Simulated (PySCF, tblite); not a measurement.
# C3H8BrFSi: geometry, infrared bands and NMR shifts

Aim: predict the infrared bands and NMR shifts of C3H8BrFSi (`C[Si@H](CF)CBr`).

Computed with tblite 0.8.0 and PySCF 2.14.0, with density-fitted response routines of our own, on a single molecule in the gas phase. Atoms are numbered from 0 throughout.

## (1) The molecule as given

14 atoms, charge 0, multiplicity 1; geometry from: force field or distance geometry start.

Bonds of the start (Å): C0–Si1 1.85, Si1–C2 1.89, C2–F3 1.39, Si1–C4 1.88, C4–Br5 1.92, C0–H6 1.12, C0–H7 1.12, C0–H8 1.10, Si1–H9 1.47, C2–H10 1.11, C2–H11 1.11, C4–H12 1.09, C4–H13 1.11.

## (2) Optimising the geometry with GFN2-xTB

The job: settings as JSON, then the geometry in Å.

```
{"job": {"kind": "relax", "xc": "GFN2-xTB", "basis": "xTB"}, "charge": 0, "multiplicity": 1}
C     -1.669100     0.503500     0.415000
Si     0.022900    -0.006600    -0.129200
C      0.425800    -1.789700     0.333800
F     -0.693400    -2.597400     0.203500
C      1.355600     1.153400     0.509600
Br     0.631900     2.887700     0.920700
H     -2.368100     0.178600    -0.403200
H     -1.761700     1.623700     0.454000
H     -1.950000     0.080400     1.389000
H     -0.007600     0.012600    -1.595800
H      0.826900    -1.815700     1.367500
H      1.220800    -2.132200    -0.360600
H      2.146600     1.226000    -0.243500
H      1.818600     0.675200     1.397000
```

Run with:

```console
$ OMP_NUM_THREADS=1 python probes_run.py task.json out
```

This one command runs all jobs of the session in turn.

Standard output:

```text
step      E/eV     max force
  0    -571.70277    1.669
  1    -571.82822    0.664
  2    -571.89889    0.604
  3    -571.94130    0.689
  4    -571.98355    0.512
  5    -571.99957    0.307
  6    -572.01312    0.266
  7    -572.02012    0.215
  8    -572.02501    0.176
  9    -572.02881    0.143
 10    -572.03181    0.155
 11    -572.03386    0.108
 12    -572.03523    0.106
 13    -572.03643    0.099
 14    -572.03771    0.091
 15    -572.03899    0.105
 16    -572.04029    0.097
 17    -572.04181    0.113
 18    -572.04367    0.158
 19    -572.04564    0.139
 20    -572.04736    0.112
 21    -572.04875    0.108
 22    -572.04997    0.092
 23    -572.05124    0.108
 24    -572.05261    0.091
 25    -572.05403    0.093
 26    -572.05566    0.096
 27    -572.05771    0.114
 28    -572.06002    0.167
 29    -572.06217    0.172
 30    -572.06385    0.109
 31    -572.06488    0.084
 32    -572.06579    0.077
 33    -572.06694    0.119
 34    -572.06831    0.133
 35    -572.06994    0.104
 36    -572.07189    0.109
 37    -572.07434    0.122
 38    -572.07731    0.168
 39    -572.07982    0.158
 40    -572.08102    0.204
 41    -572.08419    0.116
 42    -572.08584    0.113
 43    -572.08811    0.105
 44    -572.09072    0.126
 45    -572.09322    0.130
 46    -572.09579    0.135
 47    -572.09882    0.127
 48    -572.10244    0.135
 49    -572.10638    0.176
 50    -572.10470    0.257
 51    -572.11010    0.181
 52    -572.11188    0.082
 53    -572.11247    0.041
 54    -572.11288    0.040
 55    -572.11302    0.043
 56    -572.11328    0.044
 57    -572.11349    0.038
 58    -572.11366    0.036
 59    -572.11379    0.034
 60    -572.11392    0.028
 61    -572.11407    0.028
 62    -572.11422    0.030
 63    -572.11436    0.026
 64    -572.11448    0.029
 65    -572.11462    0.025
 66    -572.11481    0.036
 67    -572.11505    0.046
 68    -572.11526    0.036
 69    -572.11536    0.018
 70    -572.11539    0.013
 71    -572.11541    0.015
 72    -572.11544    0.016
 73    -572.11548    0.017
 74    -572.11553    0.017
 75    -572.11556    0.015
 76    -572.11558    0.010
 77    -572.11560    0.008
```

Relaxation path: (not every step is listed)

| step | energy from step 0 (eV) | largest force (eV/Å) |
| --- | --- | --- |
| 0 | 0.0000 | 1.6695 |
| 1 | -0.1255 | 0.6641 |
| 2 | -0.1961 | 0.6035 |
| 3 | -0.2385 | 0.6887 |
| 4 | -0.2808 | 0.5120 |
| 5 | -0.2968 | 0.3075 |
| 6 | -0.3103 | 0.2663 |
| 7 | -0.3174 | 0.2149 |
| 8 | -0.3222 | 0.1761 |
| 14 | -0.3349 | 0.0915 |
| 20 | -0.3446 | 0.1119 |
| 26 | -0.3529 | 0.0965 |
| 32 | -0.3630 | 0.0768 |
| 38 | -0.3745 | 0.1677 |
| 44 | -0.3880 | 0.1261 |
| 50 | -0.4019 | 0.2572 |
| 56 | -0.4105 | 0.0437 |
| 62 | -0.4115 | 0.0300 |
| 68 | -0.4125 | 0.0364 |
| 72 | -0.4127 | 0.0156 |
| 73 | -0.4127 | 0.0171 |
| 74 | -0.4128 | 0.0171 |
| 75 | -0.4128 | 0.0153 |
| 76 | -0.4128 | 0.0103 |
| 77 | -0.4128 | 0.0081 |

Close pairs (by a distance rule), those that changed most:

| bond | before (Å) | after (Å) | change (Å) |
| --- | --- | --- | --- |
| C0–Si1 | 1.849 | 1.895 | +0.046 |
| C0–H7 | 1.125 | 1.087 | -0.038 |
| C0–H6 | 1.124 | 1.086 | -0.038 |
| Si1–C4 | 1.879 | 1.915 | +0.036 |
| Si1–C2 | 1.886 | 1.922 | +0.036 |
| C4–Br5 | 1.924 | 1.954 | +0.031 |
| C4–H13 | 1.109 | 1.087 | -0.022 |
| C2–H11 | 1.110 | 1.093 | -0.017 |

The final coordinates are the input of the step that follows.

## (3) Infrared spectrum with GFN2-xTB

The job: settings as JSON, then the geometry in Å.

```
{"job": {"kind": "ir", "xc": "GFN2-xTB", "basis": "xTB"}, "charge": 0, "multiplicity": 1}
C     -1.685611     0.476027     0.569083
Si    -0.015818     0.037986    -0.212605
C      0.424394    -1.791893     0.175178
F     -0.515601    -2.611125    -0.416296
C      1.357021     1.115505     0.576380
Br     0.966534     2.992508     0.196673
H     -2.475293    -0.155528     0.171977
H     -1.955419     1.509507     0.368573
H     -1.669681     0.343039     1.649583
H      0.020277     0.245237    -1.664591
H      0.401092    -2.026528     1.242535
H      1.393474    -2.100855    -0.223716
H      2.345648     0.928778     0.165607
H      1.408304     1.036869     1.659478
```

Standard output:

```text
mode    cm-1     km/mol
  1      39.7     11.44
  2      58.5      0.20
  3      81.1      7.37
  4     116.8      0.08
  5     132.8      0.51
  6     176.2      0.05
  7     202.0      4.03
  8     291.4     13.09
  9     570.2     30.62
 10     593.9     54.47
 11     629.9     88.52
 12     658.4      7.65
 13     710.9     60.55
 14     719.3     14.98
 15     740.0     33.20
 16     803.0    129.85
 17     825.1     92.82
 18     833.7    211.93
 19    1030.5     52.50
 20    1076.7      9.04
 21    1169.9      3.71
 22    1202.9     14.59
 23    1276.1      0.69
 24    1368.0     29.65
 25    1425.7     14.67
 26    1443.4      1.21
 27    1458.5      0.74
 28    1464.4      3.43
 29    2246.5    225.01
 30    2949.9     33.37
 31    2958.6     21.45
 32    3006.1      5.02
 33    3011.0     10.35
 34    3013.0     12.86
 35    3038.5     18.58
 36    3043.3      8.92
```

Which atoms move in the most intense modes:

| cm⁻¹ | km/mol | atoms |
| --- | --- | --- |
| 594 | 54.5 | H9 77 % |
| 630 | 88.5 | H9 62 % |
| 711 | 60.5 | H12 22 %, H13 18 %, C4 18 %, H9 17 % |
| 803 | 129.8 | Si1 36 %, C0 22 % |
| 825 | 92.8 | H8 37 %, C0 16 %, H7 16 %, H6 14 % |
| 834 | 211.9 | H6 32 %, H7 30 %, C0 15 %, Si1 12 % |
| 1030 | 52.5 | C2 53 %, F3 40 % |
| 2246 | 225.0 | H9 97 % |

## (4) Nuclear shieldings: PBE0/pcSseg-1

Same as in step 3 but for these lines:

```diff
@@ -1,2 +1,2 @@
-{"job": {"kind": "ir", "xc": "GFN2-xTB", "basis": "xTB"}, "charge": 0, "multiplicity": 1}
+{"job": {"kind": "nmr", "xc": "PBE0", "basis": "pcSseg-1"}, "charge": 0, "multiplicity": 1}
 C     -1.685611     0.476027     0.569083
```

With the program's defaults for keys left out, this is: GIAO PBE0/pcSseg-1 NMR shielding, non-relativistic, gas phase.

Standard output:

```text
coarse grid: 54360 points
cycle   1  E = -3081.5999345060  dE = -9.227e-01  |g| = 8.449e-01  |ddm| = 3.294e+00
cycle   2  E = -3081.5776437400  dE =  2.229e-02  |g| = 7.441e-01  |ddm| = 8.265e-01
cycle   3  E = -3081.6530563971  dE = -7.541e-02  |g| = 2.088e-01  |ddm| = 5.747e-01
cycle   4  E = -3081.6594749182  dE = -6.419e-03  |g| = 4.182e-02  |ddm| = 1.189e-01
cycle   5  E = -3081.6597059080  dE = -2.310e-04  |g| = 9.625e-03  |ddm| = 3.163e-02
cycle   6  E = -3081.6597285809  dE = -2.267e-05  |g| = 2.090e-03  |ddm| = 1.074e-02
cycle   7  E = -3081.6597295905  dE = -1.010e-06  |g| = 9.069e-04  |ddm| = 2.674e-03
final grid: 113208 points
cycle   8  E = -3081.6597545241  dE =  2.070e-07  |g| = 1.306e-03  |ddm| = 2.217e-03
cycle   9  E = -3081.6597539607  dE =  5.633e-07  |g| = 1.953e-03  |ddm| = 2.740e-03
cycle  10  E = -3081.6597549739  dE = -1.013e-06  |g| = 1.034e-04  |ddm| = 1.673e-03
cycle  11  E = -3081.6597549761  dE = -2.222e-09  |g| = 9.003e-06  |ddm| = 9.205e-05
cycle  12  E = -3081.6597549761  dE = -1.091e-11  |g| = 4.978e-06  |ddm| = 1.154e-05
converged SCF energy = -3081.6597549761

GIAO shielding tensors (ppm)
atom      isotropic    diamagn.    paramagn.     s11        s22        s33       span
  0 C      194.231     253.198     -58.967    190.115    191.781    200.797     10.682
  1 Si     369.281     879.208    -509.927    335.758    381.599    390.485     54.727
  2 C      108.085     249.098    -141.012     61.063     84.985    178.208    117.144
  3 F      478.401     471.998       6.403    430.852    483.578    520.773     89.920
  4 C      164.963     252.692     -87.729    145.791    155.379    193.718     47.927
  5 Br    2470.627    3121.843    -651.216   2124.702   2232.862   3054.318    929.615
  6 H       31.165      29.849       1.315     26.150     28.216     39.128     12.978
  7 H       30.840      29.608       1.232     24.906     30.440     37.175     12.269
  8 H       31.616      30.528       1.088     27.526     28.584     38.738     11.213
  9 H       27.224      28.782      -1.558     23.469     26.072     32.130      8.661
 10 H       27.040      30.017      -2.977     22.622     28.065     30.433      7.811
 11 H       26.895      29.708      -2.813     22.232     28.022     30.432      8.201
 12 H       29.164      30.057      -0.893     21.611     28.406     37.475     15.864
 13 H       29.347      30.470      -1.123     22.730     28.177     37.134     14.404
```

Run time: 34 s. Hardware: 1 thread of Arm Neoverse V1, shared host; peak memory 0.84 GiB.

Shifts follow as δ = σ(reference) − σ, with reference shieldings (ppm) from runs at the same level and on the same kind of geometry: 1H TMS 31.72, 13C TMS 186.9, 29Si TMS 349.2, 19F CFCl3 170.9, 79Br HBr 2622. The references are single molecules in the gas phase, so shifts against H2O, NH3, PH3, H3PO4 or CFCl3 are not on the usual liquid scales and can be off by tens of ppm. Atoms listed in one row are averaged.

| atoms | environment | σ (ppm) | δ (ppm) | δ scaled to CDCl3 |
| --- | --- | --- | --- | --- |
| C2 | sp3 CH2 bonded to F and Si | 108.1 | 78.8 | 75.0 |
| C4 | sp3 CH2 bonded to Br and Si | 165.0 | 22.0 | 4.7 |
| C0 | methyl carbon bonded to Si | 194.2 | -7.3 | -9.0 |
| H11 | hydrogen on an sp3 CH2 bonded to F and Si | 26.90 | 4.82 | 4.65 |
| H10 | hydrogen on an sp3 CH2 bonded to F and Si | 27.04 | 4.68 | 4.51 |
| H9 | hydrogen on a silicon bonded to 3 C | 27.22 | 4.49 | – |
| H12 | hydrogen on an sp3 CH2 bonded to Br and Si | 29.16 | 2.55 | 2.51 |
| H13 | hydrogen on an sp3 CH2 bonded to Br and Si | 29.35 | 2.37 | 2.34 |
| H6, H7, H8 | hydrogen on a methyl carbon bonded to Si | 31.21 | 0.51 | 0.59 |
| Si1 | silicon bonded to 3 C, H | 369.3 | -20.1 | – |
| F3 | fluorine on an sp3 carbon | 478.4 | -307.5 | – |
| Br5 | bromine bonded to C | 2471 | 151 | – |

The scaled column applies a straight-line fit of computed shieldings to shifts measured in CDCl3, with any fitted terms for Cl, Br or S neighbours, and one for carbons that bear F (root-mean-square error 0.16 ppm for H, 1.9 ppm for C).

Charges from the same density, by scheme (e):

| atoms | Mulliken | IAO | Hirshfeld | ESP fit |
| --- | --- | --- | --- | --- |
| C0 | -0.62 | -0.72 | -0.21 | -0.60 |
| Si1 | 0.79 | 0.92 | 0.36 | 0.75 |
| C2 | -0.14 | -0.24 | -0.07 | -0.14 |
| F3 | -0.35 | -0.33 | -0.13 | -0.23 |
| C4 | -0.50 | -0.59 | -0.14 | -0.82 |
| Br5 | -0.19 | -0.06 | -0.04 | -0.05 |

Mayer bond orders: C0–Si1 0.99, Si1–C2 0.90, C2–F3 0.84, Si1–C4 0.82, C4–Br5 0.99.

The fields below are evaluated on a grid from the run's orbitals.

Frontier orbitals at PBE0/pcSseg-1, with the share of their density that lies nearest to each atom:

| orbital | energy (eV) | lies on |
| --- | --- | --- |
| HOMO | -7.70 | Br5 67 %; C4 9 %; Si1 6 % |
| LUMO | -0.43 | Br5 39 %; C4 24 %; H12, H13 about 8 % each |

ELF in a plane through or near 8 of the atoms.

Ten even steps from ' ' (0.00) to '@' (1.00):
```
                                                        
                                                        
                                                        
                  ..--::  ::++%%##--                    
                ::@@@@@@++**@@@@@@@@..                  
                ==@@@@@@%%##@@@@@@@@::                  
                  %%@@@@==..++%%##--                    
        ::==++::    ++##**++##**::    ..::..            
      ::++##%%%%++    ==%%%%##**::  ..##%%**--..        
    ..==##%%****##::..--..====..##==--####%%**--        
    ::**##--==--++==++%%--====::@@##++####%%**--        
  ..==##%%--==::**##++%%@@==::##%%--..==----::..        
    ==##%%%%##**++**--++**==::::++@@@@%%::              
    ::++######==::##@@@@##..    ++@@@@@@%%              
      ..----::  ..%%@@@@@@::    ==@@@@@@%%..            
                  %%@@@@@@..      **%%##::              
                  ..++==..                              
                                                        
                                                        
                                                        
```
The map spans 11.4 Å across and 10.0 Å up, centred on the molecule. Atoms in the plane (x, y in Å): C0 (-0.2, 1.8), C2 (1.7, -0.7), F3 (2.7, 0.1), Br5 (-3.1, -0.5), H6 (0.6, 2.4), H7 (-1.2, 2.2), H11 (1.9, -1.7), H12 (-1.3, -2.2).

On the surface of density 0.002 e/bohr³ the electrostatic potential runs from -1.01 V near F3 to 1.35 V near H10.

## (5) Summary of results

| quantity | value |
| --- | --- |
| strongest single infrared mode (GFN2-xTB) | 2246 cm⁻¹, 225 km/mol |
| zero-point energy (GFN2-xTB) | 63.4 kcal/mol |
| 13C shifts against TMS (PBE0/pcSseg-1) | 78.8, 22.0, -7.3 ppm |
| 1H shifts against TMS (PBE0/pcSseg-1, means over atoms taken as alike) | 4.82, 4.68, 4.49, 2.55, 2.37, 0.51 ppm |
| 29Si shifts against TMS (PBE0/pcSseg-1) | -20.1 ppm |
| 19F shifts against CFCl3 (PBE0/pcSseg-1) | -307.5 ppm |
| 79Br shifts against HBr (PBE0/pcSseg-1) | 151 ppm |
| surface potential, least and greatest | -1.01 V and 1.35 V |

What this shows: Over 77 steps the energy fell by 0.413 eV; of the close pairs, C0–Si1 changed most, 1.849 to 1.895 Å. No mode is imaginary among the 36: a minimum at this level. The strongest single mode, at 2246 cm⁻¹, moves mainly H9. GFN2-xTB is a fitted tight-binding method: band positions and strengths are rough. Its intensities can rank the bands wrongly. C4 stands next to heavy halogen, whose spin-orbit shielding this run leaves out, so the computed shift lies too far downfield, most of all for carbon beside Br or I. C2 (sp3 CH2 bonded to F and Si) lies farthest downfield among carbon, at 78.8 ppm; pulled downfield by the heteroatom. At PBE0/pcSseg-1: Shielding is most anisotropic at Br5 (span 930 ppm, paramagnetic term -651 ppm). By nearest atom (PBE0/pcSseg-1), the HOMO sits on Br5 67 %; C4 9 % and the LUMO on Br5 39 %; C4 24 %. Spin-orbit coupling is left out, which matters for shieldings and couplings at and beside the heavy atoms.
